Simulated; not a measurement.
# KMgPd3: what a guessed cell relaxes into, part 3 of 3

The task: take a trial cell of KMgPd3 to zero force and stress.

DFT PBE, scalar-relativistic, plane waves, PAW.

## Step 5: Final relaxation

The end of the coarse run is made exact in the group found at a tolerance of 0.06 Å and reduced to its primitive cell.

input.yaml reads:

```yaml
crystal:
  lattice:
    - [4.9778503925, 0.0, 0.0]
    - [0.0, 4.9778503925, 0.0]
    - [0.0, 0.0, 4.9778503925]
  atoms:
    - { symbol: K, position: [0.0, 0.0, 0.0] }
    - { symbol: Mg, position: [0.5, 0.5, 0.5] }
    - { symbol: Pd, position: [0.5, 0.0, 0.0] }
    - { symbol: Pd, position: [0.0, 0.5, 0.0] }
    - { symbol: Pd, position: [0.0, 0.0, 0.5] }
basis:
  ecutwfc: 420
kpoints:
  mp_grid: { grid: [8, 8, 8] }
hamiltonian:
  xc: pbe
scf:
  occupations: { method: gaussian, width: 0.1 }
output:
  forces: true
  stress: true
  eigenvalues: true
relax:
  adjacent_minimum: "off"
  f_tol: 0.01
  max_steps: 80
  cell: { stress_tol: 0.05 }
```

The run is started by

```
dft run input.yaml --threads 1 --pin off --max-ram 2560MiB --backend cpu --events-out ev --progress --plain --runs-dir out
```

The program printed:

```text
Warning: RAYON_NUM_THREADS=1 ignored (pool sized by the plan → 1); use --threads N
Engine: dft, aarch64-unknown-linux-gnu
Pseudopotentials: kind: paw
Pseudopotential: K, paw, valence charge 9, recommended cutoff 420 eV (normal), K.paw
Pseudopotential: Mg, paw, valence charge 10, recommended cutoff 420 eV (normal), Mg.paw
Pseudopotential: Pd, paw, valence charge 18, recommended cutoff 420 eV (normal), Pd.paw
Functional definition: PBE
  parameter kappa = 0.804
  parameter beta = 0.06672455060314922
  exchange = pbe_x(kappa = kappa, mu = beta*pi^2/3)
  correlation = pbe_c(beta = beta)
Crystal: 5 atoms, lattice volume = 123.346 Å³
Basis set: ecut = 420 eV, 2469 PW (Γ), exchange–correlation on 72×72×72 points (8 copies of the dense FFT grid, shifted against one another)
Bands: 44, of which v1, the nominal top of the filled ones, is band 37 counted from 1 (36 counted from 0)
Symmetry: 48 space group operations
Space group: Pm-3m (ITA 221), of the structure as read, at distance tolerance 5.0e-5 Å
k-points: 35 of 512
Non-local potential: K, projectors of the file, l = 0: 3, l = 1: 2, l = 2: 2
Non-local potential: Mg, projectors of the file, l = 0: 3, l = 1: 2, l = 2: 1
Non-local potential: Pd, projectors of the file, l = 0: 2, l = 1: 2, l = 2: 2, l = 3: 1
PAW form: soft (Blöchl's): semilocal exchange-correlation on the pseudo side does not see the compensation charge
PAW one-centre angular grid: K, 110 points (default); XC on 64 Gauss nodes
PAW one-centre angular grid: Mg, 110 points (default); XC on 64 Gauss nodes
PAW one-centre angular grid: Pd, 590 points (default); XC on 64 Gauss nodes
Initial density: superposition of atomic densities (neutral atoms: chi_scale 0, normalization atom), corrected by the library's trained network
Initial wavefunctions: pseudopotential atomic-orbital guess
Functional: x = pbe(κ = 0.804, μ = 0.2195149727645171), c = pbe(β = 0.06672455060314922)
SCF iter   1: F=—  HF=-24374.867708 eV  |F-HF|=—  |Δ(HF+E_count)|=         —  Δρ=8.25e-3  dr2=7.33e-2  ethr=1.77e-3  ⟨swp⟩=7.3  Hψ=6265  notcnv=0  defer=3
preconditioner: auto → Kerker (q_TF=auto, 2.500 Å⁻¹)  [metal: Δε(μ)=0.080 eV  Ē_g=7.113 eV  σ=0.100 eV  W_gap=0.39  n_scr=26 (ndim 8)  ℏωp=20.9 eV  f_vac=0.000  D(μ)=1.55/eV (n_scr^D=6)]
SCF iter   2: F=—  HF=-24374.857803 eV  |F-HF|=—  |Δ(HF+E_count)|=   9.91e-3  Δρ=4.69e-3  dr2=3.48e-2  ethr=1.00e-4  ⟨swp⟩=1.7  Hψ=1846  notcnv=0  defer=3
SCF iter   3: F=—  HF=-24374.848509 eV  |F-HF|=—  |Δ(HF+E_count)|=   9.29e-3  Δρ=1.28e-3  dr2=4.61e-3  ethr=4.77e-5  ⟨swp⟩=2.1  Hψ=1963  notcnv=0  defer=3
SCF iter   4: F=—  HF=-24374.847583 eV  |F-HF|=—  |Δ(HF+E_count)|=   9.25e-4  Δρ=6.19e-4  dr2=7.46e-4  ethr=6.31e-6  ⟨swp⟩=2.1  Hψ=1844  notcnv=0  defer=3
SCF iter   5: F=—  HF=-24374.847421 eV  |F-HF|=—  |Δ(HF+E_count)|=   1.63e-4  Δρ=1.27e-4  dr2=6.92e-5  ethr=1.02e-6  ⟨swp⟩=1.9  Hψ=1747  notcnv=0  defer=3
SCF iter   6: F=—  HF=-24374.847591 eV  |F-HF|=—  |Δ(HF+E_count)|=   1.71e-4  Δρ=4.69e-5  dr2=4.23e-6  ethr=9.48e-8  ⟨swp⟩=2.1  Hψ=2051  notcnv=0  defer=6
SCF iter   7: F=—  HF=-24374.847591 eV  |F-HF|=—  |Δ(HF+E_count)|=   2.00e-7  Δρ=1.67e-5  dr2=5.36e-7  ethr=5.79e-9  ⟨swp⟩=2.3  Hψ=2353  notcnv=0  defer=6
SCF iter   8: F=-24374.847591 eV  HF=-24374.847591 eV  |F-HF|=1.91e-8  |Δ(HF+E_count)|=   1.28e-8  Δρ=5.08e-6  dr2=2.95e-8  ethr=1.37e-10  ⟨swp⟩=9.3  Hψ=6295  notcnv=0
SCF 1 converged in 8 iterations: F = -24374.847591 eV  dr2 = 2.95e-8
relax step   1: F+E_penalty+E_count = -24374.84759131 eV  Δ(F+E_penalty+E_count) = +0.000e0 eV  max|allowed force component| = 7.489e-29 eV/Å  Δτ_max = 0.0000 Å  P = +0.346 GPa  Ω = 123.346 Å³  (8 SCF iters, dr2 threshold 1.00e-7 eV, accepted)
Crystal: 5 atoms, lattice volume = 124.080 Å³
Initial density: handed on by an earlier stage of this run
Initial wavefunctions: those handed on with the density
iter 1 solved again at ethr=7.62e-7 eV; its pass at ethr=3.10e-3 eV (dr2=5.56e-4 eV) is discarded
SCF iter   1: F=—  HF=-24374.848623 eV  |F-HF|=—  |Δ(HF+E_count)|=         —  Δρ=6.55e-4  dr2=9.60e-4  ethr=7.62e-7  ⟨swp⟩=2.0  Hψ=6454  notcnv=0
eigensolver tolerance schedule calibrated: the retry pair's looser diagonalisation under-reported the residual by θ = 0.42 (0.12/decade); ethr = c·dr2/N_el runs at the constant in force after the calibration composes with the one it found (an armed cap, an earlier calibration), c = 7.4e-2
preconditioner: auto → Kerker (q_TF=auto, 2.497 Å⁻¹)  [metal: Δε(μ)=0.023 eV  Ē_g=7.038 eV  σ=0.100 eV  W_gap=0.13  n_scr=26 (ndim 8)  ℏωp=20.8 eV  f_vac=0.000  D(μ)=1.77/eV (n_scr^D=6)]
SCF iter   2: F=—  HF=-24374.848473 eV  |F-HF|=—  |Δ(HF+E_count)|=   1.50e-4  Δρ=2.92e-4  dr2=2.13e-4  ethr=7.62e-7  ⟨swp⟩=2.1  Hψ=1887  notcnv=0
SCF iter   3: F=—  HF=-24374.848620 eV  |F-HF|=—  |Δ(HF+E_count)|=   1.47e-4  Δρ=8.97e-5  dr2=2.25e-5  ethr=2.15e-7  ⟨swp⟩=2.0  Hψ=1910  notcnv=0
SCF iter   4: F=—  HF=-24374.848616 eV  |F-HF|=—  |Δ(HF+E_count)|=   4.43e-6  Δρ=2.29e-5  dr2=1.09e-6  ethr=2.28e-8  ⟨swp⟩=2.0  Hψ=2138  notcnv=0
iter 5 did not close the SCF: its close was put off for the readings that it lacked (scf_convergence_deferred on its scf_iter line)
SCF iter   5: F=-24374.848616 eV  HF=-24374.848616 eV  |F-HF|=1.19e-7  |Δ(HF+E_count)|=   1.74e-7  Δρ=7.22e-6  dr2=1.93e-7  ethr=1.10e-9  ⟨swp⟩=2.2  Hψ=2208  notcnv=0
SCF iter   6: F=-24374.848616 eV  HF=-24374.848616 eV  |F-HF|=5.28e-9  |Δ(HF+E_count)|=   4.75e-8  Δρ=2.57e-6  dr2=1.38e-8  ethr=1.95e-10  ⟨swp⟩=2.2  Hψ=4793  notcnv=0
SCF 2 converged in 6 iterations: F = -24374.848616 eV  dr2 = 1.38e-8
relax step   2: F+E_penalty+E_count = -24374.84861569 eV  Δ(F+E_penalty+E_count) = -1.024e-3 eV  max|allowed force component| = 1.872e-29 eV/Å  Δτ_max = 0.0000 Å  P = +0.152 GPa  Ω = 124.080 Å³  energy of the carried Pulay correction = -1.154e-4 eV  (6 SCF iters, dr2 threshold 3.00e-7 eV, accepted)
Crystal: 5 atoms, lattice volume = 124.664 Å³
iter 1 solved again at ethr=4.77e-7 eV; its pass at ethr=3.10e-3 eV (dr2=3.48e-4 eV) is discarded
SCF iter   1: F=—  HF=-24374.848732 eV  |F-HF|=—  |Δ(HF+E_count)|=         —  Δρ=5.17e-4  dr2=5.98e-4  ethr=4.77e-7  ⟨swp⟩=2.1  Hψ=6434  notcnv=0
eigensolver tolerance schedule calibrated: the retry pair's looser diagonalisation under-reported the residual by θ = 0.42 (0.11/decade); ethr = c·dr2/N_el runs at the constant in force after the calibration composes with the one it found (an armed cap, an earlier calibration), c = 8.3e-2
preconditioner: auto → Kerker (q_TF=auto, 2.495 Å⁻¹)  [metal: Δε(μ)=0.029 eV  Ē_g=7.016 eV  σ=0.100 eV  W_gap=0.16  n_scr=26 (ndim 8)  ℏωp=20.8 eV  f_vac=0.000  D(μ)=1.76/eV (n_scr^D=6)]
SCF iter   2: F=—  HF=-24374.848641 eV  |F-HF|=—  |Δ(HF+E_count)|=   9.10e-5  Δρ=2.29e-4  dr2=1.32e-4  ethr=4.77e-7  ⟨swp⟩=2.1  Hψ=1871  notcnv=0
SCF iter   3: F=—  HF=-24374.848612 eV  |F-HF|=—  |Δ(HF+E_count)|=   2.91e-5  Δρ=6.92e-5  dr2=1.38e-5  ethr=1.50e-7  ⟨swp⟩=2.0  Hψ=1778  notcnv=0
SCF iter   4: F=—  HF=-24374.848806 eV  |F-HF|=—  |Δ(HF+E_count)|=   1.95e-4  Δρ=2.08e-5  dr2=7.70e-7  ethr=1.58e-8  ⟨swp⟩=2.0  Hψ=2221  notcnv=0
SCF iter   5: F=—  HF=-24374.848806 eV  |F-HF|=—  |Δ(HF+E_count)|=   9.13e-8  Δρ=6.25e-6  dr2=9.91e-8  ethr=8.77e-10  ⟨swp⟩=2.1  Hψ=2236  notcnv=0
SCF iter   6: F=-24374.848806 eV  HF=-24374.848806 eV  |F-HF|=7.80e-9  |Δ(HF+E_count)|=   1.69e-8  Δρ=1.87e-6  dr2=1.25e-8  ethr=6.61e-11  ⟨swp⟩=4.0  Hψ=4695  notcnv=0
SCF 3 converged in 6 iterations: F = -24374.848806 eV  dr2 = 1.25e-8
relax step   3: F+E_penalty+E_count = -24374.84880619 eV  Δ(F+E_penalty+E_count) = -1.905e-4 eV  max|allowed force component| = 2.109e-29 eV/Å  Δτ_max = 0.0000 Å  P = +0.003 GPa  Ω = 124.664 Å³  energy of the carried Pulay correction = -2.065e-4 eV  (6 SCF iters, dr2 threshold 5.81e-8 eV, accepted)
Initial wavefunctions: pseudopotential atomic-orbital guess (no wavefunctions were taken with the density)
iter 1 solved again at ethr=6.53e-7 eV; its pass at ethr=3.10e-3 eV (dr2=4.77e-4 eV) is discarded
SCF iter   1: F=—  HF=-24374.848730 eV  |F-HF|=—  |Δ(HF+E_count)|=         —  Δρ=8.36e-5  dr2=2.82e-7  ethr=6.53e-7  ⟨swp⟩=3.0  Hψ=10019  notcnv=0
eigensolver tolerance schedule: the retry pair's looser diagonalisation over-reported the residual by 1690.84 of it (diagonalisation noise at 0.55 of the residual, at the tolerance the schedule requests for it); recorded, not acted on — ethr = c·dr2/N_el stays at c = 1.0e-1
preconditioner: auto → Kerker (q_TF=auto, 2.495 Å⁻¹)  [metal: Δε(μ)=0.027 eV  Ē_g=7.012 eV  σ=0.100 eV  W_gap=0.15  n_scr=26 (ndim 8)  ℏωp=20.8 eV  f_vac=0.000  D(μ)=1.77/eV (n_scr^D=6)]
SCF iter   2: F=—  HF=-24374.848993 eV  |F-HF|=—  |Δ(HF+E_count)|=   2.64e-4  Δρ=4.22e-5  dr2=8.50e-8  ethr=3.86e-10  ⟨swp⟩=3.0  Hψ=2896  notcnv=0
SCF iter   3: F=—  HF=-24374.849016 eV  |F-HF|=—  |Δ(HF+E_count)|=   2.26e-5  Δρ=6.83e-6  dr2=4.46e-9  ethr=1.16e-10  ⟨swp⟩=2.3  Hψ=2395  notcnv=0
SCF iter   4: F=—  HF=-24374.849016 eV  |F-HF|=—  |Δ(HF+E_count)|=   5.80e-7  Δρ=7.07e-7  dr2=5.90e-10  ethr=6.11e-12  ⟨swp⟩=2.0  Hψ=2024  notcnv=0
SCF iter   5: F=—  HF=-24374.849016 eV  |F-HF|=—  |Δ(HF+E_count)|=  2.33e-10  Δρ=2.67e-7  dr2=1.43e-10  ethr=1.00e-12  ⟨swp⟩=1.9  Hψ=2100  notcnv=0
SCF iter   6: F=-24374.849016 eV  HF=-24374.849016 eV  |F-HF|=1.09e-11  |Δ(HF+E_count)|=  8.00e-11  Δρ=1.14e-7  dr2=1.37e-11  ethr=1.00e-12  ⟨swp⟩=4.7  Hψ=5208  notcnv=0
SCF 4 converged in 6 iterations: F = -24374.849016 eV  dr2 = 1.37e-11
relax step   4: F+E_penalty+E_count = -24374.84901641 eV  Δ(F+E_penalty+E_count) = -2.102e-4 eV  max|allowed force component| = 2.198e-29 eV/Å  Δτ_max = 0.0000 Å  P = -0.000 GPa  Ω = 124.664 Å³  stress off target by 2.69e-4 GPa  SCF on the basis re-selected at this cell (its energy is not comparable with the rows above)  (6 SCF iters)
basis re-selected at this cell: Δ(F+E_penalty+E_count) = -2.102e-4 eV, ΔP = -0.004 GPa vs the last step (what re-selecting the basis moved, of the pressure what is left beyond the Pulay correction that the steps carried, after the strain that the cell walked since its last selection, with what the two solves' SCF thresholds leave and, on support functions, any second-order correction that the steps lacked; it is no measure of the basis error at this ecutwfc). This SCF's stress stands 2.69e-4 GPa from its target on what of the cell is left free (relax.cell.stress_tol is 5.00e-2 GPa) and its largest allowed force component is 2.20e-29 eV/Å (relax.f_tol is 1.00e-2 eV/Å): within both
SCF converged after 6 iterations
Free energy (F): -24374.849016 eV
Harris-Foulkes:  -24374.849016 eV  (|F-HF|=1.09e-11)
Internal energy: -24374.840146 eV  (E = F + TS)
E sigma→0 (E₀):  -24374.844581 eV
Entropy (-TS):   -0.008871 eV (-1.774 meV/atom)
Fermi energy:    8.183663 eV
--- Per-component energies (eV) ---
  E_band       = -1385.525805
  E_kinetic    = 1883.166401
  E_local      = -10718.304208  (includes V_loc(G=0)·N_el)
  E_nonlocal   = 772.410698
  E_hartree    = 4284.640219
  E_xc         = -664.461109
  E_vxc        = -829.190560  (∫ρ·V_xc dr)
  E_paw        = -12336.074221  (= ΣΔE_a)
  E_vpaw       = -1062.889079  (= ΣTr[D̂ρ^β])
  E_aug_tail   = 0.000581  (compensation charges beyond the density's cutoff)
  E_ewald      = -7596.218507
  E_smearing   = -0.008871  (= −TS)
  E_closure    = 0.000000  (closes the sum)
  Σ components = -24374.849016   (vs F -24374.849016, Δ=0.00e0)
--- Forces (eV/Å), atoms counted from 1 ---
  atom   1  K     -0.00000000     0.00000000     0.00000000
  atom   2  Mg    -0.00000000    -0.00000000    -0.00000000
  atom   3  Pd     0.00000000    -0.00000000     0.00000000
  atom   4  Pd     0.00000000     0.00000000     0.00000000
  atom   5  Pd    -0.00000000     0.00000000     0.00000000
  max |Σ_I F_I| component: 1.89e-29 eV/Å
--- Stress (GPa, compression-positive) ---
       -0.000269       0.000000       0.000000
        0.000000      -0.000269       0.000000
        0.000000       0.000000      -0.000269
  P = ⅓ Tr σ = -0.0003 GPa (-0.003 kbar)
--- Band table (eV; the first three rows and the last of 35) ---
  k-point 0: bands = ["-74.8344", "-74.8331", "-74.8331", "-68.4600", "-40.7483", "-40.7483", "-40.7483", "-40.5860", "-40.5860", "-40.5860", "-40.5846", "-40.5846", "-40.5846", "-35.2147", "-35.2147", "-35.2147", "-21.5506", "-5.2547", "-5.2547", "-5.2547", "4.0397", "5.5589", "5.5589", "5.5589", "6.2030", "6.2030", "6.2743", "6.2743", "6.4992", "6.9570", "6.9570", "6.9570", "7.3991", "7.3991", "7.3991", "7.5278", "10.3299", "10.3299", "10.3299", "10.8044", "10.8044", "12.0292", "16.0343", "16.0343"]
  k-point 1: bands = ["-74.8344", "-74.8331", "-74.8331", "-68.4600", "-40.7484", "-40.7483", "-40.7483", "-40.5861", "-40.5860", "-40.5860", "-40.5847", "-40.5847", "-40.5846", "-35.2147", "-35.2147", "-35.2147", "-21.5469", "-5.3005", "-5.2571", "-5.2571", "4.1440", "5.5708", "5.6129", "5.6129", "6.2082", "6.2414", "6.2883", "6.3391", "6.5638", "6.9394", "6.9394", "6.9426", "7.3260", "7.3260", "7.3992", "7.4957", "9.3771", "10.4833", "10.4833", "10.8351", "11.3372", "12.6356", "15.2038", "15.3268"]
  k-point 2: bands = ["-74.8342", "-74.8332", "-74.8331", "-68.4600", "-40.7486", "-40.7482", "-40.7482", "-40.5862", "-40.5858", "-40.5858", "-40.5849", "-40.5849", "-40.5846", "-35.2147", "-35.2147", "-35.2147", "-21.5380", "-5.4084", "-5.2628", "-5.2628", "4.4430", "5.6008", "5.7619", "5.7619", "6.1592", "6.2684", "6.4022", "6.4040", "6.8343", "6.8894", "6.8894", "6.9068", "7.1489", "7.1489", "7.3993", "7.4027", "8.3541", "10.9029", "10.9029", "10.9248", "11.6273", "13.9288", "14.1618", "14.3243"]
  k-point 34: bands = ["-74.8335", "-74.8335", "-74.8335", "-68.4600", "-40.7668", "-40.7399", "-40.7399", "-40.5916", "-40.5916", "-40.5916", "-40.5794", "-40.5794", "-40.5794", "-35.2147", "-35.2147", "-35.2147", "-21.4749", "-5.5845", "-5.5845", "-5.5845", "5.4740", "6.1771", "6.1771", "6.1771", "6.4965", "6.4965", "6.4965", "7.1366", "7.1366", "7.3333", "7.3333", "7.3333", "7.4122", "7.4122", "7.4122", "8.3494", "8.3494", "8.3494", "9.8355", "10.5044", "10.5044", "10.5044", "11.3831", "14.7778"]
--- Relaxed structure (3 steps of the walk, 3 accepted, 1 SCFs on fresh bases) ---
  F+E_penalty+E_count = -24374.84901641 eV   max|allowed force component| = 2.198e-29 eV/Å   (the final SCF, on the basis selected at the relaxed cell)
  cell:  # Å, volume = 124.6635 Å³
    - [4.995509399988147, -1.0833355937178202e-33, -6.419766481290786e-35]
    - [-9.549402640920044e-34, 4.995509399988147, 0.0]
    - [-3.209883240645393e-35, 0.0, 4.995509399988147]
  atoms:
    - { symbol: K, position: [-1.0680050009188334e-36, 2.3173693455447056e-37, 5.138514630916542e-37] }
    - { symbol: Mg, position: [0.5, 0.5, 0.5] }
    - { symbol: Pd, position: [0.5, -5.239269817312731e-37, 1.8639709932561361e-37] }
    - { symbol: Pd, position: [1.9546506639191014e-36, 0.5, 8.564191051332079e-38] }
    - { symbol: Pd, position: [1.2493643421216352e-36, 2.3173693446649972e-37, 0.5] }
```

Run time: 37 s. Hardware: 1 thread of Arm Neoverse V2, shared host; peak memory 0.45 GiB.

Relaxation path:

| step | energy from step 1 (eV/cell) | largest force component (eV/Å) | pressure (GPa) | volume (Å³) |
| --- | --- | --- | --- | --- |
| 1 | 0.0000 | 0.0000 | 0.35 | 123.35 |
| 2 | -0.0010 | 0.0000 | 0.15 | 124.08 |
| 3 | -0.0012 | 0.0000 | 0.00 | 124.66 |
| 4 | -0.0014 | 0.0000 | 0.00 | 124.66 |

Step 1 is the start. Step 4 repeats the geometry before it on a plane-wave basis chosen anew for that cell, so its energy need not be comparable with the rows above.

|  | before | after | change |
| --- | --- | --- | --- |
| a (Å) | 4.978 | 4.996 | +0.4 % |
| b (Å) | 4.978 | 4.996 | +0.4 % |
| c (Å) | 4.978 | 4.996 | +0.4 % |
| volume (Å³/atom) | 24.67 | 24.93 | +1.1 % |
| shortest distance (Å) | 2.489 | 2.498 | +0.4 % |
| space group (0.01 Å) | Pm-3m | Pm-3m | same |

The run keeps the 48 symmetry operations of the start, so it could not have lowered the symmetry.

## Step 6: Outcome

What follows sums up all 3 parts. Changes of volume or cell count from the first structure of part 1.

| quantity | value |
| --- | --- |
| symmetry at the end (tolerance 0.05 Å) | space group Pm-3m (No. 221) |
| conventional cell | a = 4.996 Å, b = 4.996 Å, c = 4.996 Å, α = 90.00°, β = 90.00°, γ = 90.00° |
| volume | 24.93 Å³/atom |
| energy over the elements | +1.06 eV/atom |
| gap on the mesh | none (metal) |

**Reading.** The space group Pm-3m (No. 221) is kept, and the volume per atom grows by 25.3 % from the first guess. With a positive formation energy it can't be a ground state. No finished test with a distortion of lower symmetry is shown, so the end may be a saddle point. Other magnetic orders were not searched.
